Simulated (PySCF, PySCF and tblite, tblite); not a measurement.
# C₃H₅NO₂Si: a path driven as rotation about a bond, and NMR exchange, part 2 of 2

PySCF and tblite. Atoms count from 0. Earlier steps stand in the parts before.

## 10. Shieldings, end: PBE0/pcSseg-1

Job settings and geometry (Å):

```
{"job": {"kind": "nmr", "xc": "PBE0", "basis": "pcSseg-1", "pop": false}, "charge": 0, "multiplicity": 1}
C     -2.158402    -0.892848     0.098043
N     -1.683334     0.276341     0.077314
Si    -0.006544     0.661512     0.254248
O      0.040957     1.881109     1.352575
C      1.342243    -0.585660     0.118173
C      1.547821    -0.005922    -1.085807
O      0.689106     1.039424    -1.297746
H     -3.241621    -1.057695    -0.053945
H     -1.559481    -1.814657     0.258963
H      0.917685     2.162669     1.630243
H      1.859953    -1.433196     0.559318
H      2.256661    -0.227328    -1.893879
```

Standard output:

```text
coarse grid: 11216 points
cycle   1  E = -611.2868050979  dE =  1.191e+00  |g| = 9.689e-01  |ddm| = 3.295e+00
cycle   2  E = -611.0072570977  dE =  2.795e-01  |g| = 1.550e+00  |ddm| = 1.757e+00
cycle   3  E = -611.4543869462  dE = -4.471e-01  |g| = 2.028e-01  |ddm| = 1.239e+00
cycle   4  E = -611.4631013142  dE = -8.714e-03  |g| = 7.570e-02  |ddm| = 2.049e-01
cycle   5  E = -611.4642712658  dE = -1.170e-03  |g| = 2.836e-02  |ddm| = 7.160e-02
cycle   6  E = -611.4644529234  dE = -1.817e-04  |g| = 4.060e-03  |ddm| = 2.410e-02
cycle   7  E = -611.4644551947  dE = -2.271e-06  |g| = 2.327e-03  |ddm| = 4.097e-03
final grid: 105824 points
cycle   8  E = -611.5234006457  dE = -1.697e-05  |g| = 9.644e-03  |ddm| = 1.807e-02
cycle   9  E = -611.5233734020  dE =  2.724e-05  |g| = 1.535e-02  |ddm| = 1.581e-02
cycle  10  E = -611.5234180223  dE = -4.462e-05  |g| = 1.737e-03  |ddm| = 1.068e-02
cycle  11  E = -611.5234186830  dE = -6.608e-07  |g| = 3.832e-04  |ddm| = 1.615e-03
cycle  12  E = -611.5234187091  dE = -2.603e-08  |g| = 1.409e-04  |ddm| = 3.314e-04
cycle  13  E = -611.5234187135  dE = -4.432e-09  |g| = 2.159e-05  |ddm| = 1.134e-04
cycle  14  E = -611.5234187136  dE = -8.981e-11  |g| = 7.901e-06  |ddm| = 2.806e-05
converged SCF energy = -611.5234187136

GIAO shielding tensors (ppm)
atom      isotropic    diamagn.    paramagn.     s11        s22        s33       span
  0 C        4.099     253.124    -249.025    -95.275    -19.793    127.363    222.638
  1 N     -155.319     329.449    -484.768   -545.216   -183.767    263.027    808.243
  2 Si     373.367     880.800    -507.434    327.047    366.146    426.907     99.860
  3 O      266.997     387.455    -120.458    239.418    265.180    296.393     56.975
  4 C       85.807     261.380    -175.573    -14.757    123.142    149.037    163.794
  5 C        7.124     256.878    -249.754   -125.614     37.052    109.936    235.550
  6 O      140.504     400.157    -259.653     54.406    162.784    204.322    149.916
  7 H       22.635      26.781      -4.146     21.662     22.761     23.482      1.820
  8 H       22.608      30.879      -8.271     20.622     21.598     25.603      4.981
  9 H       28.727      30.124      -1.397     21.453     24.115     40.613     19.160
 10 H       26.389      32.870      -6.481     24.468     26.200     28.500      4.032
 11 H       23.502      29.901      -6.399     21.971     22.246     26.288      4.317
```

Run time: 11 s. Hardware: 1 thread of Arm Neoverse V2, shared host; peak memory 0.75 GiB.

This run: HOMO -6.93 eV, LUMO -1.20 eV; dipole 3.08 D.

## 11. The path in numbers

Job settings and geometry (Å):

```
{"job": {"smiles": "C=N[Si]1(O)C=CO1", "charge": 0, "mult": 1, "motion": "rotation", "what": "imine", "atoms": [0, 1], "drives": [{"terms": [["t", [7, 0, 1, 2], 0.5], ["t", [8, 0, 1, 2], 0.5]], "by": 180, "n": 12}], "study": "path", "level": {"kind": "nmr", "xc": "PBE0", "basis": "pcSseg-1"}, "fields": [200, 300, 900], "first": 4, "seed": 723, "refine": {"xc": "PBE0", "basis": "def2-SVP"}, "kind": "path"}, "charge": 0, "multiplicity": 1}
C     -2.384101    -0.842802     0.257198
N     -1.228046    -0.799690    -0.216286
Si     0.049710     0.297909     0.120980
O     -0.395054     1.556766     1.047909
C      1.754517    -0.506627     0.179335
C      1.942786     0.048887    -1.015140
O      0.819482     0.789341    -1.318538
H     -2.783805    -0.131165     0.981912
H     -3.050326    -1.636867    -0.066789
H      0.149288     2.341056     1.088818
H      2.385781    -1.168682     0.733807
H      2.740965     0.051187    -1.736196
```

Standard output:

```text
stationary points (kcal/mol above the start)
  n  kind          group   xTB      DFT    lowest mode
  0  minimum      C1       0.00     0.00      87.4
  1  saddle       C1       6.00     3.55    -246.6
  2  minimum      C1       0.60     0.31      59.6

GFN2-xTB energies: T/K, barrier G, reaction G (kcal/mol), k forward, k back (1/s)
 150.00     4.95     0.35   1.95e+05   6.26e+05
 200.00     4.92     0.31   1.77e+07   3.89e+07
 250.00     4.89     0.27   2.77e+08   4.81e+08
 298.15     4.87     0.24   1.67e+09   2.49e+09
 350.00     4.86     0.20   6.69e+09    8.9e+09
 400.00     4.87     0.16   1.83e+10   2.24e+10
 500.00     4.90     0.09   7.53e+10   8.22e+10

PBE0-D3(BJ)/def2-SVP energies: T/K, barrier G, reaction G (kcal/mol), k forward, k back (1/s)
 150.00     2.46     0.04   8.23e+08   9.44e+08
 200.00     2.43     0.01    9.3e+09   9.42e+09
 250.00     2.40    -0.03   4.15e+10   3.89e+10
 298.15     2.38    -0.07   1.11e+11   9.88e+10
 350.00     2.38    -0.11    2.4e+11   2.05e+11
 400.00     2.38    -0.15   4.19e+11   3.48e+11
 500.00     2.41    -0.22   9.23e+11   7.39e+11

PBE0/pcSseg-1 + D3(BJ) energies: T/K, barrier G, reaction G (kcal/mol), k forward, k back (1/s)
 150.00     2.50     0.05    7.1e+08   8.51e+08
 200.00     2.47     0.02   8.32e+09   8.72e+09
 250.00     2.45    -0.02    3.8e+10   3.65e+10
 298.15     2.43    -0.06   1.03e+11   9.38e+10
 350.00     2.42    -0.10   2.25e+11   1.96e+11
 400.00     2.42    -0.13   3.96e+11   3.35e+11
 500.00     2.45    -0.21   8.82e+11   7.16e+11
```

Barriers by level (kcal/mol; entropies in cal/(mol K)). Zero-point and thermal terms come from xTB in every row. ΔG‡ leaves symmetry out; the rate counts one path; effective ΔG‡, where given, is the barrier that would give that rate by Eyring's equation alone:

```tsv
level	ΔE‡	with zero-point	ΔH‡	ΔS‡	ΔG‡ (298 K)	ΔE of reaction	k at 298 K (1/s)	effective ΔG‡
GFN2-xTB	6.00	5.01	5.01	0.5	4.87	0.60	1.7e+09	4.87
PBE0-D3(BJ)/def2-SVP	3.51	2.52	2.52	0.5	2.38	0.29	1.1e+11	2.38
PBE0/pcSseg-1 + D3(BJ)	3.55	2.57	2.57	0.5	2.43	0.31	1e+11	2.43
```

Sites that the driver pairs across this motion, and where their lines would merge (no couplings; faster rotations or exchange between molecules can average them sooner):

```tsv
nucleus	sites: shielding (ppm)	proton frequency (MHz)	spread (Hz)	coalescence (K)	lines at 298 K
$^{29}$Si	Si2: 380.5; Si2 (end): 373.4	900	1276	62	–
$^{17}$O	O3: 277.2; O3 (end): 267.0	900	1244	61	–
$^{13}$C	C0: -0.5; C0 (end): 4.1	900	1049	61	–
$^{15}$N	N1: -147.1; N1 (end): -155.3	900	753	60	–
$^{13}$C	C4: 83.2; C4 (end): 85.8	900	601	59	–
$^{17}$O	O6: 145.3; O6 (end): 140.5	900	586	59	–
$^{1}$H	H7: 22.31; H7 (end): 22.64	900	296	58	–
$^{1}$H	H9: 28.93; H9 (end): 28.73	900	179	56	–
```

Rows that set an atom against itself at the end compare its shielding in the two forms.

Lines of quadrupolar nuclei are broad, so their coalescence could hardly be seen.

## 12. Outcome

What follows sums up all 2 parts.

| quantity | value |
| --- | --- |
| barrier (PBE0/pcSseg-1 + D3(BJ)) | ΔE‡ 3.5, ΔG‡(298 K) 2.4 kcal/mol |
| barrier (GFN2-xTB) | ΔE‡ 6.0 kcal/mol |
| rate at 298 K | 1e+11 s⁻¹ |
| end of the path | 0.3 kcal/mol from the start |

In words: The saddle has a nearly straight angle, C0–N1–Si2 (176°), which it lacks at the start: the motion passes through an in-plane inversion or a T-shaped form rather than a plain rotation or pyramidal inversion. DFT puts the top 3.5 kcal/mol above the start (xTB: 6.0); the rate from the DFT barrier is 1e+11 s⁻¹ at 298 K. An error of 1.4 kcal/mol changes that rate tenfold. It was not proven that each saddle links the two ends.
